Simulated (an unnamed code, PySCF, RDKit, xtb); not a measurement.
**CH3F2LiSi: a search for the lowest isomer**

Given the formula CH3F2LiSi and nothing else, which arrangement of the atoms is the most stable in the gas at 298.15 K, and what are its properties?

Plan: many cheap relaxations first (GFN2-xTB), then density-functional screening, relaxation at B3LYP/6-31G*, vibrations and a final energy. The numbers are computed, not measured.

7 further runs of the same task are left out: 7 set aside as unsound or not needed.

## (1) Possible bonding patterns

All bonding patterns within simple valence rules are listed by program: one Lewis structure each, at most two rings and one unusual centre or charged pair. O–O, O–halogen and N–halogen bonds and N–N–N chains are not drawn. That gives 18 candidates.

c028 [F][Li-][SiH+]CF; c032 [Li][SiH2]C(F)F; c103 [Li][CH2][SiH](F)F; c122 F[CH+][Li-][SiH2]F; c179 [LiH-][SiH+]C(F)F; c209 [Li][C](F)(F)[SiH3]; c233 [F][Li-][CH+][SiH2]F; c267 F[CH](F)[Li-][SiH2+]; c383 C[Si+](F)[Li-][F]; c415 [CH2+][Li-][SiH](F)F; c501 [F][Li-][C+](F)[SiH3]; c585 [Li][C@H](F)[SiH2]F; c609 F[C+](F)[Li-][SiH3]; c642 [CH3][Li-][Si+](F)F; c680 F[CH2][Li-][SiH+]F; c706 [Li][Si@H](F)CF; c871 [Li][Si](C)(F)F; c916 [LiH-][Si+](F)CF.

Candidates are built by distance geometry, with a force field where one applies, in up to four conformers (letters a to d). 16 starts with atoms placed at random are added, to find patterns that the rules miss.

## (2) First filter: tight binding

All 36 starts are relaxed the same way. One of them, c103a (enumerated, embedded by distance geometry and UFF), in full:

start.xyz

```xyz
8
c103a
C      0.117571     0.070616     0.987755
F     -2.055185    -1.407766    -0.249346
F     -0.448213     0.125152    -1.877563
Li    -1.124879     1.690067     1.271274
Si    -0.472171    -0.864459    -0.518141
H      0.094563    -0.599801     1.918543
H      1.132548     0.452444     0.828020
H      0.445690    -2.055342    -0.729005
```

Run with:

```
xtb start.xyz --gfn 2 --opt
```

The log of the run (excerpt; [...] marks lines left out):

```text
* xtb version 6.7.1
[...]
          :  # basis functions                  29          :
[...]
          :  # electrons                        26          :
[...]
          :  Hamiltonian                  GFN2-xTB          :
[...]
          :  net charge                          0          :
          :  unpaired electrons                  0          :
[...]
   *** convergence criteria satisfied after 13 iterations ***
[...]
   *** GEOMETRY OPTIMIZATION CONVERGED AFTER 11 ITERATIONS ***
[...]
   *** convergence criteria satisfied after 3 iterations ***
[...]
         ::                     SUMMARY                     ::
         :::::::::::::::::::::::::::::::::::::::::::::::::::::
         :: total energy             -15.233996647560 Eh    ::
         :: gradient norm              0.000301210421 Eh/a0 ::
         :: HOMO-LUMO gap              3.010824951806 eV    ::
         ::.................................................::
         :: SCC energy               -15.322978251811 Eh    ::
         :: -> isotropic ES            0.076695871184 Eh    ::
         :: -> anisotropic ES         -0.001774943896 Eh    ::
         :: -> anisotropic XC         -0.005798513822 Eh    ::
         :: -> dispersion             -0.003730051549 Eh    ::
         :: repulsion energy           0.088981604251 Eh    ::
         :: add. restraining           0.000000000000 Eh    ::
         :: total charge               0.000000000000 e     ::
         :::::::::::::::::::::::::::::::::::::::::::::::::::::
[...]
        13        2.0000           -0.3289664              -8.9516 (HOMO)
        14                         -0.2183206              -5.9408 (LUMO)
[...]
          | TOTAL ENERGY              -15.233996647560 Eh   |
          | GRADIENT NORM               0.000301210421 Eh/α |
          | HOMO-LUMO GAP               3.010824951806 eV   |
           -------------------------------------------------
[...]
```

## (3) What the search left

34 of the 36 relaxations converged; 7 ended on a minimum already found. 27 distinct structures remain, the lowest 22 here:

| label | start | SMILES after | spin | energy (kcal/mol) | note |
| --- | --- | --- | --- | --- | --- |
| c632 | random | [CH3][Si][F][Li][F] ‡ | singlet | 0.0 |  |
| c383a | drawn | [CH3][Si]([F])[Li][F] ‡ | singlet | 0.0 |  |
| c871a | drawn | [Li][Si](C)(F)F | singlet | 11.0 |  |
| c103a | drawn | [F][SiH]1([F])[Li][CH2]1 ‡ | singlet | 12.9 | bonds changed |
| c415a | drawn | [F][SiH]1[CH2][Li][F]1 ‡ | singlet | 13.1 | bonds changed |
| c724 | random | [CH2][SiH][F][Li][F] ‡ | singlet | 18.6 |  |
| c642a | drawn | [CH3][Li][Si]([F])[F] ‡ | singlet | 39.5 |  |
| c904 | random | [F][Si]1[LiH][F][CH2]1 ‡ | singlet | 43.0 |  |
| c916a | drawn and random | [F][Si]1[LiH][F][CH2]1 ‡ | singlet | 43.1 | bonds changed |
| c706a | drawn | [F][SiH]1[Li][F][CH2]1 ‡ | singlet | 44.6 | bonds changed |
| c028b | drawn | [F][Li]1[F][CH2][SiH]1 ‡ | singlet | 45.7 | bonds changed |
| c511 | random | [F][Li][SiH][CH2][F] ‡ | singlet | 45.7 |  |
| c028a | drawn | [F][Li]1[F][CH2][SiH]1 ‡ | singlet | 49.1 | bonds changed |
| c122a | drawn and random | [F]1[SiH2][CH]2[F][Li]12 ‡ | singlet | 49.8 | bonds changed |
| c585a | drawn | [F][SiH2][CH]1[Li][F]1 ‡ | singlet | 53.2 | bonds changed |
| c829 | random | [F][Li][F][CH][SiH2] ‡ | singlet | 56.2 |  |
| c299 | random | [CH2]1[Si][Li]123[F][H]2[F]3 ‡ | singlet | 63.1 | H-bridged |
| c010 | random and drawn | [F][SiH][Li]1[CH2][F]1 ‡ | singlet | 74.9 |  |
| c032a | drawn | [Li][SiH2]C(F)F | singlet | 83.5 |  |
| c209a | drawn | [SiH3][C]12[F][Li]1[F]2 ‡ | singlet | 85.6 | bonds changed |
| c606 | random | [F]1[LiH]2[F][CH]1[SiH]2 ‡ | singlet | 89.0 |  |
| c179a | drawn | [F][CH]1[F][LiH][SiH]1 ‡ | singlet | 89.3 | bonds changed |

‡ marks the bonded skeleton alone, with all bonds drawn single: no Lewis structure was assigned that passes a check against the bond lengths.

## (4) Second filter: single points

A choice of the minima (the low ones first, few conformers of a pattern, up to a cap) and the lowest that fell apart get a single point at r2SCAN-D4/def2-SVP on the tight-binding geometry, and one at HF/STO-3G for comparison. The lowest singlets are also tried as triplets at the same geometry (label ending in t). The first, c632:

input.yaml

```yaml
crystal:
  periodic: [false, false, false]
  atoms:
    - {symbol: C, position_ang: [1.030083, -0.103256, -0.856702]}
    - {symbol: F, position_ang: [-1.184489, 0.174610, 0.551917]}
    - {symbol: F, position_ang: [0.894127, -0.913196, 2.446830]}
    - {symbol: Li, position_ang: [-0.602236, -0.837804, 2.010084]}
    - {symbol: Si, position_ang: [0.213737, 1.092256, 0.375871]}
    - {symbol: H, position_ang: [1.892409, 0.330934, -1.356097]}
    - {symbol: H, position_ang: [1.375101, -0.976490, -0.302174]}
    - {symbol: H, position_ang: [0.330399, -0.441124, -1.622888]}
basis:
  gaussian: {orbitals: def2-SVP}
hamiltonian: {xc: r2scan, dispersion: d4}
scf: {lower_state_search: "off"}
```

Run with:

```
dft run input.yaml --threads 2 --pin off --max-ram 4350MiB --events-out events.jsonl --progress --plain --runs-dir runs
```

The log of the run (excerpt; [...] marks lines left out):

```text
Warning: RAYON_NUM_THREADS=2 ignored (pool sized by the plan → 2); use --threads N
Functional definition: r2SCAN
  name "r2SCAN"
[...]
960 factors; their error is unknown
[...]
mean field -14592.77696758 eV, -536.2746622192 hartree, gradient 7.8e-6 eV, S^2 0.000000; 0 other end points of the search recorded, 0 dependent functions left out
reference -14592.77700046 eV, -536.2746634273 hartree; 22, 22 occupied and 62, 62 virtual orbitals, 960 factors
Total energy: -14592.81105052 eV, -536.2759147438 hartree
Checks for a lower state left out: stability, starts, cluster_reference, orbital_swaps, neighbouring_geometries, increment
```

Wall time 1.8 s (2 threads of Arm Neoverse V1, shared host).

Relative energies in kcal/mol, each column from its lowest structure that stays in one piece:

| label | SMILES | spin | GFN2-xTB | HF/STO-3G | r2SCAN-D4/def2-SVP |
| --- | --- | --- | --- | --- | --- |
| c415a | [F][SiH]1[CH2][Li][F]1 ‡ | singlet | 13.1 | 0.0 | 0.0 |
| c103a | [F][SiH]1([F])[Li][CH2]1 ‡ | singlet | 12.9 | 18.3 | 5.2 |
| c871a | [Li][Si](C)(F)F | singlet | 11.0 | 13.2 | 14.4 |
| c632 | [CH3][Si][F][Li][F] ‡ | singlet | 0.0 | 7.8 | 25.9 |
| c383a | [CH3][Si]([F])[Li][F] ‡ | singlet | 0.0 | 32.1 | 36.0 |
| c724 | [CH2][SiH][F][Li][F] ‡ | singlet | 18.6 | 72.7 | 40.0 |
| c642a | [CH3][Li][Si]([F])[F] ‡ | singlet | 39.5 | 37.9 | 53.5 |
| c871at | [Li][Si](C)(F)F | triplet | – | – | 81.1 |
| c415at | [F][SiH]1[CH2][Li][F]1 ‡ | triplet | – | – | 90.3 |
| c103at | [F][SiH]1([F])[Li][CH2]1 ‡ | triplet | – | – | 94.4 |
| c717 | [F][Li]1[Si][CH]1[F].[H][H] ‡ | singlet | 93.1 | 127.8 | 122.5 |

‡ marks the bonded skeleton alone, with all bonds drawn single: no Lewis structure was assigned that passes a check against the bond lengths.

## (5) Patterns that tight binding lost

Some ordinary bonding patterns rearranged or fell apart under GFN2-xTB. Their starts are relaxed at r2SCAN-D4/def2-SVP instead (label ending in r). The first, c209ar:

input.yaml

```yaml
crystal:
  periodic: [false, false, false]
  atoms:
    - {symbol: C, position_ang: [0.257677, 0.314060, -0.156829]}
    - {symbol: F, position_ang: [1.264604, -0.214343, -0.954836]}
    - {symbol: F, position_ang: [0.732944, 1.252712, 0.744236]}
    - {symbol: Li, position_ang: [-1.097145, 1.332503, -1.403189]}
    - {symbol: Si, position_ang: [-0.655873, -1.055920, 0.652057]}
    - {symbol: H, position_ang: [-1.753323, -0.497060, 1.509214]}
    - {symbol: H, position_ang: [0.303065, -1.783415, 1.554255]}
    - {symbol: H, position_ang: [-1.181808, -2.013921, -0.299131]}
basis:
  gaussian: {orbitals: def2-SVP}
total_charge: 0
hamiltonian: {xc: r2scan, dispersion: d4}
scf: {lower_state_search: "off"}
relax: {f_tol: 0.01}
```

Run with:

```
dft run input.yaml --threads 2 --pin off --max-ram 4350MiB --events-out events.jsonl --progress --plain --runs-dir runs
```

The log of the run (excerpt; [...] marks lines left out):

```text
Warning: RAYON_NUM_THREADS=2 ignored (pool sized by the plan → 2); use --threads N
[...]
[... 2 set-up lines as earlier in the session ...]
[...]
960 factors; their error is unknown
[...]
mean field -14588.52093156 eV, -536.1182557800 hartree, gradient 3.4e-6 eV, S^2 0.000000; 0 other end points of the search recorded, 0 dependent functions left out
[...]
reference -14588.52095107 eV, -536.1182564972 hartree; 22, 22 occupied and 62, 62 virtual orbitals, 960 factors
[...]
Atom 4 at    -0.639362    -1.159607     0.718211 Å, force    -0.000102    -0.000447     0.004032 eV/Å
Atom 5 at    -1.749381    -0.528867     1.498485 Å, force    -0.000543     0.001737    -0.001370 eV/Å
Atom 6 at     0.427640    -1.610962     1.668762 Å, force     0.001384    -0.001503     0.002189 eV/Å
Atom 7 at    -1.182628    -2.359201     0.008925 Å, force     0.001063     0.000904    -0.001315 eV/Å
Dipole moment:    -0.412789     0.987674    -0.296401 e Å
Checks for a lower state left out: stability, starts, cluster_reference, orbital_swaps, neighbouring_geometries, increment
```

It took 41 s on 2 threads of Arm Neoverse V1, shared host.

Energies at r2SCAN-D4/def2-SVP after that relaxation, from the lowest structure of the screen (which was not relaxed at this level):

| label | SMILES | spin | energy (kcal/mol) |
| --- | --- | --- | --- |
| c209ar | [F][C]1([SiH3])[Li][F]1 ‡ | singlet | 106.2 |

‡ marks the bonded skeleton alone, with all bonds drawn single: no Lewis structure was assigned that passes a check against the bond lengths.

## (6) Relaxing the best candidates

3 candidates are relaxed at B3LYP/6-31G* (chosen among the lowest in one piece). The first, c415a:

input.yaml

```yaml
crystal:
  periodic: [false, false, false]
  atoms:
    - {symbol: C, position_ang: [-0.371338, -0.206085, 1.314186]}
    - {symbol: F, position_ang: [0.049404, 0.698337, -1.153777]}
    - {symbol: F, position_ang: [0.822411, -1.615168, -0.826799]}
    - {symbol: Li, position_ang: [0.966189, 1.128993, 0.522175]}
    - {symbol: Si, position_ang: [-0.482283, -0.746866, -0.426482]}
    - {symbol: H, position_ang: [-0.241554, -1.026735, 2.015154]}
    - {symbol: H, position_ang: [-1.269119, 0.333897, 1.625106]}
    - {symbol: H, position_ang: [-1.482316, -1.217371, -1.362595]}
basis:
  gaussian: {orbitals: 6-31G_st_-spherical.json}
scf: {lower_state_search: off}
relax: {f_tol: 0.003}
hamiltonian: {xc: {name: B3LYP}}
magnetization: {spin_polarized: false}
```

The basis set 6-31G* is read from a file made from the Basis Set Exchange's data (not shown).

Run with:

```
dft run input.yaml --threads 2 --pin off --max-ram 4350MiB --events-out events.jsonl --progress --plain --runs-dir runs
```

The log of the run (excerpt; [...] marks lines left out):

```text
Warning: RAYON_NUM_THREADS=2 ignored (pool sized by the plan → 2); use --threads N
[...]
Functional definition: B3LYP
  name "B3LYP"
[...]
863 factors; integrals over basis functions are off by at most 4.1e-4 eV
[...]
mean field -14605.39005249 eV, -536.7381845401 hartree, gradient 3.8e-6 eV, S^2 0.000000; 0 other end points of the search recorded, 0 dependent functions left out
[...]
Atom 4 at    -0.358514    -0.755390    -0.422746 Å, force     0.000015    -0.001043    -0.000877 eV/Å
Atom 5 at     0.182789    -0.735440     1.989183 Å, force     0.000405    -0.000679     0.000086 eV/Å
Atom 6 at    -1.473661    -0.114758     1.664432 Å, force     0.000086    -0.000119     0.000293 eV/Å
Atom 7 at    -1.564344    -0.764468    -1.288184 Å, force    -0.000561    -0.000129    -0.000347 eV/Å
Dipole moment:     0.180727     0.845346     0.123811 e Å
Checks for a lower state left out: stability, starts, cluster_reference, orbital_swaps, neighbouring_geometries, increment
```

Wall time 26 s (2 threads of Arm Neoverse V1, shared host).

Energy change by step (eV): 0.0000, -0.1035, -0.1542, -0.1857, -0.2112, -0.2296, -0.2383, -0.2104, -0.2475, -0.2482, -0.2485, -0.2485, -0.2485, -0.2485.

After the run. Bond lengths: C1–Li4 2.079 Å, F2–Li4 1.837 Å, C1–Si5 1.781 Å, F2–Si5 1.725 Å, F3–Si5 1.617 Å, C1–H6 1.094 Å, C1–H7 1.093 Å, Si5–H8 1.484 Å. Some angles: C1–Li4–F2 87.5°, Li4–C1–Si5 81.0°, Li4–F2–Si5 89.8°, C1–Si5–F2 101.4°, C1–Si5–F3 120.8°, F2–Si5–F3 99.2°.

## (7) After refinement

| label | spin | r2SCAN-D4/def2-SVP (kcal/mol) | B3LYP/6-31G*, relaxed (kcal/mol) | time | note |
| --- | --- | --- | --- | --- | --- |
| c103a | singlet | 5.2 | 0.0 | 42 s | same minimum as c415a |
| c415a | singlet | 0.0 | 0.0 | 26 s |  |
| c871a | singlet | 14.4 | 10.7 | 19 s |  |

c103a: Bond lengths: C1–Li4 2.079 Å, F3–Li4 1.837 Å, C1–Si5 1.781 Å, F2–Si5 1.617 Å, F3–Si5 1.725 Å, C1–H6 1.095 Å, C1–H7 1.093 Å, Si5–H8 1.484 Å. Some angles: C1–Li4–F3 87.5°, Li4–C1–Si5 81.0°, Li4–F3–Si5 89.8°, C1–Si5–F2 120.8°, C1–Si5–F3 101.4°, F2–Si5–F3 99.2°.

c415a: Bond lengths: C1–Li4 2.079 Å, F2–Li4 1.837 Å, C1–Si5 1.781 Å, F2–Si5 1.725 Å, F3–Si5 1.617 Å, C1–H6 1.094 Å, C1–H7 1.093 Å, Si5–H8 1.484 Å. Some angles: C1–Li4–F2 87.5°, Li4–C1–Si5 81.0°, Li4–F2–Si5 89.8°, C1–Si5–F2 101.4°, C1–Si5–F3 120.8°, F2–Si5–F3 99.2°.

c871a: Bond lengths: C1–Si5 1.898 Å, F2–Si5 1.643 Å, F3–Si5 1.643 Å, Li4–Si5 2.504 Å, C1–H6 1.098 Å, C1–H7 1.098 Å, C1–H8 1.098 Å. Some angles: C1–Si5–F2 103.7°, C1–Si5–F3 103.7°, C1–Si5–Li4 120.8°, F2–Si5–F3 102.8°, F2–Si5–Li4 112.0°, F3–Si5–Li4 112.0°, Si5–C1–H6 110.9°, Si5–C1–H7 111.2°, Si5–C1–H8 110.9°, H6–C1–H7 108.0°.

## (8) Are they minima? Harmonic frequencies

The lowest few in one piece go on as finalists. Harmonic vibrations at B3LYP/6-31G* test each finalist and give the zero-point energy and the thermal terms. The first, c415a:

input.yaml

```yaml
crystal:
  periodic: [false, false, false]
  atoms:
    - {symbol: C, position_ang: [-0.459016, -0.215604, 1.271040]}
    - {symbol: F, position_ang: [0.563918, 0.517832, -1.132494]}
    - {symbol: F, position_ang: [0.573355, -2.010488, -0.837608]}
    - {symbol: Li, position_ang: [0.526867, 1.427318, 0.463345]}
    - {symbol: Si, position_ang: [-0.358514, -0.755390, -0.422746]}
    - {symbol: H, position_ang: [0.182789, -0.735440, 1.989183]}
    - {symbol: H, position_ang: [-1.473661, -0.114758, 1.664432]}
    - {symbol: H, position_ang: [-1.564344, -0.764468, -1.288184]}
basis:
  gaussian:
    orbitals: 6-31G_st_-spherical.json
total_charge: 0
hamiltonian:
  xc: {name: B3LYP}
scf:
  lower_state_search: off
phonons: {}
```

The basis set 6-31G* is read from a file made from the Basis Set Exchange's data (not shown).

Run with:

```
dft run input.yaml --threads 2 --pin off --max-ram 4350MiB --events-out events.jsonl --progress --plain --runs-dir runs
```

The log of the run (excerpt; [...] marks lines left out):

```text
Warning: RAYON_NUM_THREADS=2 ignored (pool sized by the plan → 2); use --threads N
[... 2 set-up lines as earlier in the session ...]
[...]
863 factors; integrals over basis functions are off by at most 4.5e-4 eV
[...]
mean field -14605.63856163 eV, -536.7473170824 hartree, gradient 1.7e-6 eV, S^2 0.000000; 0 other end points of the search recorded, 0 dependent functions left out
[...]
Atom 6 at    -1.473661    -0.114758     1.664432 Å, force     0.000079    -0.000111     0.000321 eV/Å
Atom 7 at    -1.564344    -0.764468    -1.288184 Å, force    -0.000552    -0.000126    -0.000353 eV/Å
Dipole moment:     0.180723     0.845347     0.123815 e Å
Vibrations: 103.01 264.53 304.81 400.23 418.92 481.35 548.75 658.87 699.61 732.07 801.30 857.27 886.88 982.87 1415.64 2271.50 3094.08 3155.36 cm⁻¹, zero-point energy 1.120634 eV
Checks for a lower state left out: stability, starts, cluster_reference, orbital_swaps, neighbouring_geometries, increment
```

It took 68 s on 2 threads of Arm Neoverse V1, shared host.

## (9) Zero-point energy and free-energy terms

At 298.15 K and 1 atm, ideal gas, rigid rotor and harmonic oscillator:

| label | SMILES | spin | point group | lowest mode (cm⁻¹) | zero-point (kcal/mol) | G − E (kcal/mol) |
| --- | --- | --- | --- | --- | --- | --- |
| c415a | [F][SiH]1[CH2][Li][F]1 ‡ | singlet | C1 | 103 | 25.8 | 7.1 |
| c871a | [Li][Si](C)(F)F | singlet | Cs | 126 | 27.3 | 8.1 |

Chiral structures get −RT ln 2 for their mirror image.

‡ marks the bonded skeleton alone, with all bonds drawn single: no Lewis structure was assigned that passes a check against the bond lengths.

## (10) The final energy

Single points at CCSD(T)/def2-TZVP on the refined geometries decide the order.

c415a, CCSD(T)/def2-TZVP:

input.yaml

```yaml
crystal:
  periodic: [false, false, false]
  atoms:
    - symbol: C
      position_ang: [-0.459016, -0.215604, 1.271040]
    - symbol: F
      position_ang: [0.563918, 0.517832, -1.132494]
    - symbol: F
      position_ang: [0.573355, -2.010488, -0.837608]
    - symbol: Li
      position_ang: [0.526867, 1.427318, 0.463345]
    - symbol: Si
      position_ang: [-0.358514, -0.755390, -0.422746]
    - symbol: H
      position_ang: [0.182789, -0.735440, 1.989183]
    - symbol: H
      position_ang: [-1.473661, -0.114758, 1.664432]
    - symbol: H
      position_ang: [-1.564344, -0.764468, -1.288184]
basis:
  gaussian:
    orbitals: def2-TZVP
correlation:
  method: ccsd_t
  frozen_orbitals: {F: 1, Si: 5, C: 1, H: 0, Li: 0}
```

Run with:

```
dft run input.yaml --threads 2 --pin off --max-ram 4350MiB --events-out events.jsonl --progress --plain --runs-dir runs
```

The log of the run (excerpt; [...] marks lines left out):

```text
Warning: RAYON_NUM_THREADS=2 ignored (pool sized by the plan → 2); use --threads N
Functional definition: HF
  name "HF"
[...]
1133 factors; integrals over basis functions are off by at most 1.0e-3 eV
[...]
mean field -14561.74893781 eV, -535.1344031568 hartree, gradient 6.0e-6 eV, S^2 0.000000; 0 other end points of the search recorded, 0 dependent functions left out
8 core orbitals not correlated: weight in the atoms' cores, before any rotation towards them, 1.000 or more for the frozen orbitals, at most 0.000 for the correlated occupied ones
reference -14561.74893781 eV, -535.1344031568 hartree; 14, 14 occupied and 140, 140 virtual orbitals, 1133 factors
second order -22.62800783 eV of doubles, -0.00000000 eV of singles
cycle   1  -22.73807000 eV  change   -1.1e-1 eV  update   9.6e-2
[...]
cycle   9  -23.29604161 eV  change   -1.7e-5 eV  update   3.0e-5
perturbative correction -0.72573153 eV, -0.0266701417 hartree
Total energy: -14585.77071095 eV, -536.0171870370 hartree
```

Run time: 46 s. Hardware: 2 threads of Arm Neoverse V1, shared host; peak memory 1.4 GiB.

## (11) c871a at CCSD(T)/def2-TZVP

input.yaml

```yaml
crystal:
  periodic: [false, false, false]
  atoms:
    - symbol: C
      position_ang: [0.110356, -1.315567, 0.087704]
    - symbol: F
      position_ang: [-1.253866, 0.381717, 1.829442]
    - symbol: F
      position_ang: [0.824534, 1.321077, 0.647877]
    - symbol: Li
      position_ang: [-2.002962, 1.545651, -1.354804]
    - symbol: Si
      position_ang: [-0.536516, 0.448686, 0.352357]
    - symbol: H
      position_ang: [0.714751, -1.378501, -0.826526]
    - symbol: H
      position_ang: [0.735196, -1.639069, 0.930226]
    - symbol: H
      position_ang: [-0.719982, -2.026752, -0.011387]
basis:
  gaussian:
    orbitals: def2-TZVP
correlation:
  method: ccsd_t
  frozen_orbitals: {F: 1, Si: 5, C: 1, H: 0, Li: 0}
```

Run with:

```
dft run input.yaml --threads 2 --pin off --max-ram 4350MiB --events-out events.jsonl --progress --plain --runs-dir runs
```

The log of the run (excerpt; [...] marks lines left out):

```text
Warning: RAYON_NUM_THREADS=2 ignored (pool sized by the plan → 2); use --threads N
[... 2 set-up lines as earlier in the session ...]
[...]
1131 factors; integrals over basis functions are off by at most 1.2e-3 eV
[...]
mean field -14561.49568820 eV, -535.1250964052 hartree, gradient 3.3e-6 eV, S^2 0.000000; 0 other end points of the search recorded, 0 dependent functions left out
8 core orbitals not correlated: weight in the atoms' cores, before any rotation towards them, 1.000 or more for the frozen orbitals, at most 0.000 for the correlated occupied ones
reference -14561.49568820 eV, -535.1250964052 hartree; 14, 14 occupied and 140, 140 virtual orbitals, 1131 factors
second order -22.41818104 eV of doubles, -0.00000000 eV of singles
cycle   1  -22.61760527 eV  change   -2.0e-1 eV  update   1.0e-1
[...]
cycle  12  -23.20025764 eV  change   -2.6e-6 eV  update   3.8e-6
perturbative correction -0.70731104 eV, -0.0259932011 hartree
Total energy: -14585.40325688 eV, -536.0036833488 hartree
```

Run time: 50 s. Hardware: 2 threads of Arm Neoverse V1, shared host; peak memory 1.4 GiB.

[end of part 1 of 2]
